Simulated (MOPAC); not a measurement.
# CH6AsNSi (SMILES C=N[SiH2][AsH2]): PM6 (COSMO acetonitrile)

Aim: the energy change on altering one bond length of CH6AsNSi at PM6 (COSMO acetonitrile), from 2 runs. 

Program for the calculation: MOPAC 23.2.5.

9 further runs of the same task are left out: 4 that didn't finish, 5 set aside as unsound or not needed.

## (1) The molecule

The species is CH6AsNSi (10 atoms), meant as a singlet with charge 0. SMILES: `C=N[SiH2][AsH2]`. Geometry: a GFN2-xTB relaxation, a rough one for these elements and not checked as a minimum. This is one conformer, not always the lowest.

Bond lengths: C1–N2 1.249 Å, N2–Si3 1.718 Å, Si3–As4 2.333 Å, C1–H5 1.094 Å, C1–H6 1.088 Å, Si3–H7 1.476 Å, Si3–H8 1.465 Å, As4–H9 1.498 Å, As4–H10 1.505 Å. Some angles: C1–N2–Si3 134.8°, N2–Si3–As4 106.3°, N2–C1–H5 124.9°, N2–C1–H6 119.3°, N2–Si3–H7 116.6°, N2–Si3–H8 101.8°, As4–Si3–H7 110.2°, As4–Si3–H8 112.4°, Si3–As4–H9 92.6°, Si3–As4–H10 92.9°.

## (2) Energy and one-electron properties at PM6 (COSMO acetonitrile)

File calc.mop:

```
pm6 disp eps=35.7 bonds vectors 1scf threads=1 aux(precision=6)
CH6AsNSi
C=N[SiH2][AsH2]
C
N 1 r2
Si 2 r3 1 a3
As 3 r4 2 a4 1 d4
H 1 r5 2 a5 3 d5
H 1 r6 5 a6 2 d6
H 3 r7 2 a7 1 d7
H 3 r8 7 a8 2 d8
H 4 r9 3 a9 8 d9
H 4 r10 9 a10 3 d10

r2 1.249068
r3 1.717955
a3 134.771700
r4 2.333454
a4 106.335240
d4 -104.371680
r5 1.094082
a5 124.865890
d5 -5.200650
r6 1.087780
a6 115.807890
d6 179.861070
r7 1.475966
a7 116.555100
d7 18.924320
r8 1.465223
a8 109.344400
d8 -114.680180
r9 1.497995
a9 92.625740
d9 83.251800
r10 1.504783
a10 89.168640
d10 -92.868500
```

On the command line:

```sh
$ mopac calc.mop
```

calc.out:

```text
MOPAC v23.2.5
PM6 CALCULATION RESULTS
[...]
           Empirical Formula: C H6 N Si As  =    10 atoms
      MOLECULAR POINT GROUP   :   C1
[...]
     SCF FIELD WAS ACHIEVED
[...]
                              SUM =         20.56487 KCAL/MOL = FINAL HEAT OF FORMATION
          VAN DER WAALS AREA      =        135.05 SQUARE ANGSTROMS
          TOTAL ENERGY            =       -581.80210 EV
          ELECTRONIC ENERGY       =       -529.02779 EV
          CORE-CORE REPULSION     =        -52.77431 EV
          DIELECTRIC ENERGY       =         -0.26034 EV
          COSMO AREA              =        135.05 SQUARE ANGSTROMS
          COSMO VOLUME            =        127.82 CUBIC ANGSTROMS
          IONIZATION POTENTIAL    =          8.873904 EV
          HOMO LUMO ENERGIES (EV) =         -8.874 -0.103
          NO. OF FILLED LEVELS    =         12
[...]
                             CARTESIAN COORDINATES
   1    C        0.000000000     0.000000000     0.000000000
   2    N        1.249068000     0.000000000     0.000000000
   3   Si        2.458995613     1.219608361     0.000000000
   4   As        3.315796178     1.294081138    -2.169182834
   5    H       -0.625440191     0.893990468     0.081369732
   6    H       -0.532772138    -0.944685289    -0.083599536
   7    H        2.037097593     2.567619985     0.428184954
   8    H        3.423939206     0.684048282     0.963814144
   9    H        2.980432523    -0.143336671    -2.424819844
  10    H        1.989297989     1.686181669    -2.761662035
           Empirical Formula: C H6 N Si As  =    10 atoms
[...]
              NET ATOMIC CHARGES AND DIPOLE CONTRIBUTIONS
  ATOM NO.   TYPE          CHARGE      No. of ELECS.   s-Pop       p-Pop       d-Pop
    1          C           0.043315        3.9567     1.12384     2.83285
    2          N          -0.560255        5.5603     1.62241     3.93784
    3         Si           0.127980        3.8720     1.20232     1.91655     0.75315
    4         As           0.117125        4.8829     1.71031     3.16502     0.00755
    5          H           0.134498        0.8655     0.86550
    6          H           0.152132        0.8479     0.84787
    7          H          -0.014927        1.0149     1.01493
    8          H          -0.024570        1.0246     1.02457
    9          H           0.010931        0.9891     0.98907
   10          H           0.013771        0.9862     0.98623
 DIPOLE           X         Y         Z       TOTAL
 POINT-CHG.    -1.040     1.204    -1.683     2.316
 HYBRID        -1.977    -0.669     0.640     2.183
 SUM           -3.016     0.535    -1.044     3.236
[...]
 * JOB ENDED NORMALLY *
[...]
```

Run time: 0.04 s. Hardware: 1 thread of Arm Neoverse N1, shared host.

Atomic charges (e):

| atom | program's own |
| --- | --- |
| C1 | +0.043 |
| N2 | -0.560 |
| Si3 | +0.128 |
| As4 | +0.117 |
| H5 | +0.134 |
| H6 | +0.152 |
| H7 | -0.015 |
| H8 | -0.025 |
| H9 | +0.011 |
| H10 | +0.014 |

## (3) The distorted shape, same level

File input.mop:

```
BONDS 1SCF EPS=35.7 VECTORS DISP PM6 THREADS=1 AUX(PRECISION=6)
CH6AsNSi, PM6

C
N 1 r2
Si 2 r3 1 a3
As 3 r4 2 a4 1 d4
H 1 r5 2 a5 3 d5
H 1 r6 5 a6 2 d6
H 3 r7 2 a7 1 d7
H 3 r8 7 a8 2 d8
H 4 r9 3 a9 8 d9
H 4 r10 9 a10 3 d10

r2 1.249068
r3 1.717955
a3 134.771700
r4 2.333454
a4 106.335240
d4 -104.371680
r5 1.094082
a5 124.865890
d5 -5.200650
r6 1.087780
a6 115.807890
d6 179.861070
r7 1.475966
a7 116.555100
d7 18.924320
r8 1.465223
a8 109.344400
d8 -114.680180
r9 1.497995
a9 92.625740
d9 83.251800
r10 1.354000
a10 89.168640
d10 -92.868520
```

On the command line:

```sh
$ mopac input.mop
```

input.out:

```text
MOPAC v23.2.5
PM6 CALCULATION RESULTS
[...]
           Empirical Formula: C H6 N Si As  =    10 atoms
      MOLECULAR POINT GROUP   :   C1
[...]
     SCF FIELD WAS ACHIEVED
[...]
                              SUM =         28.35011 KCAL/MOL = FINAL HEAT OF FORMATION
          VAN DER WAALS AREA      =        134.88 SQUARE ANGSTROMS
          TOTAL ENERGY            =       -581.46450 EV
          ELECTRONIC ENERGY       =       -530.30185 EV
          CORE-CORE REPULSION     =        -51.16265 EV
          DIELECTRIC ENERGY       =         -0.26335 EV
          COSMO AREA              =        134.88 SQUARE ANGSTROMS
          COSMO VOLUME            =        127.30 CUBIC ANGSTROMS
          IONIZATION POTENTIAL    =          8.854874 EV
          HOMO LUMO ENERGIES (EV) =         -8.855 -0.097
          NO. OF FILLED LEVELS    =         12
[...]
                             CARTESIAN COORDINATES
   1    C        0.000000000     0.000000000     0.000000000
   2    N        1.249068000     0.000000000     0.000000000
   3   Si        2.458995613     1.219608361     0.000000000
   4   As        3.315796178     1.294081138    -2.169182834
   5    H       -0.625440191     0.893990468     0.081369732
   6    H       -0.532772138    -0.944685289    -0.083599536
   7    H        2.037097593     2.567619985     0.428184954
   8    H        3.423939206     0.684048282     0.963814144
   9    H        2.980432523    -0.143336671    -2.424819844
  10    H        2.122216607     1.646892250    -2.702294572
           Empirical Formula: C H6 N Si As  =    10 atoms
[...]
              NET ATOMIC CHARGES AND DIPOLE CONTRIBUTIONS
  ATOM NO.   TYPE          CHARGE      No. of ELECS.   s-Pop       p-Pop       d-Pop
    1          C           0.043202        3.9568     1.12376     2.83304
    2          N          -0.561116        5.5611     1.62260     3.93852
    3         Si           0.123668        3.8763     1.20352     1.92050     0.75231
    4         As           0.144402        4.8556     1.67883     3.16893     0.00785
    5          H           0.134382        0.8656     0.86562
    6          H           0.151952        0.8480     0.84805
    7          H          -0.015467        1.0155     1.01547
    8          H          -0.025123        1.0251     1.02512
    9          H           0.007799        0.9922     0.99220
   10          H          -0.003699        1.0037     1.00370
 DIPOLE           X         Y         Z       TOTAL
 POINT-CHG.    -0.889     1.202    -1.704     2.267
 HYBRID        -2.110    -0.612     0.589     2.275
 SUM           -2.999     0.589    -1.115     3.253
[...]
 * JOB ENDED NORMALLY *
[...]
```

Wall time 0.04 s (1 thread of Arm Neoverse N1, shared host).

Atomic charges (e):

| atom | program's own |
| --- | --- |
| C1 | +0.043 |
| N2 | -0.561 |
| Si3 | +0.124 |
| As4 | +0.144 |
| H5 | +0.134 |
| H6 | +0.152 |
| H7 | -0.015 |
| H8 | -0.025 |
| H9 | +0.008 |
| H10 | -0.004 |

## (4) Results

Level: PM6 (COSMO acetonitrile).

| quantity | value |
| --- | --- |
| first shape: total energy | -21.38083 Eh |
| first shape: dipole moment | 3.24 D |
| first shape: HOMO energy | -8.87 eV |
| first shape: LUMO energy | -0.10 eV |
| first shape: HOMO–LUMO gap | 8.77 eV |
| first shape: heat of formation | 20.6 kcal/mol |
| distorted shape: total energy | -21.36843 Eh |
| distorted shape: dipole moment | 3.25 D |
| distorted shape: HOMO energy | -8.86 eV |
| distorted shape: LUMO energy | -0.10 eV |
| distorted shape: HOMO–LUMO gap | 8.76 eV |
| distorted shape: heat of formation | 28.4 kcal/mol |
| energy change with the As4–H10 bond shortened from 1.505 to 1.354 Å | 0.338 eV |

In words: With the As4–H10 bond shortened from 1.505 to 1.354 Å the energy rises by 0.34 eV (7.8 kcal/mol). The first shape isn't relaxed at this level, so the change isn't measured from a minimum.
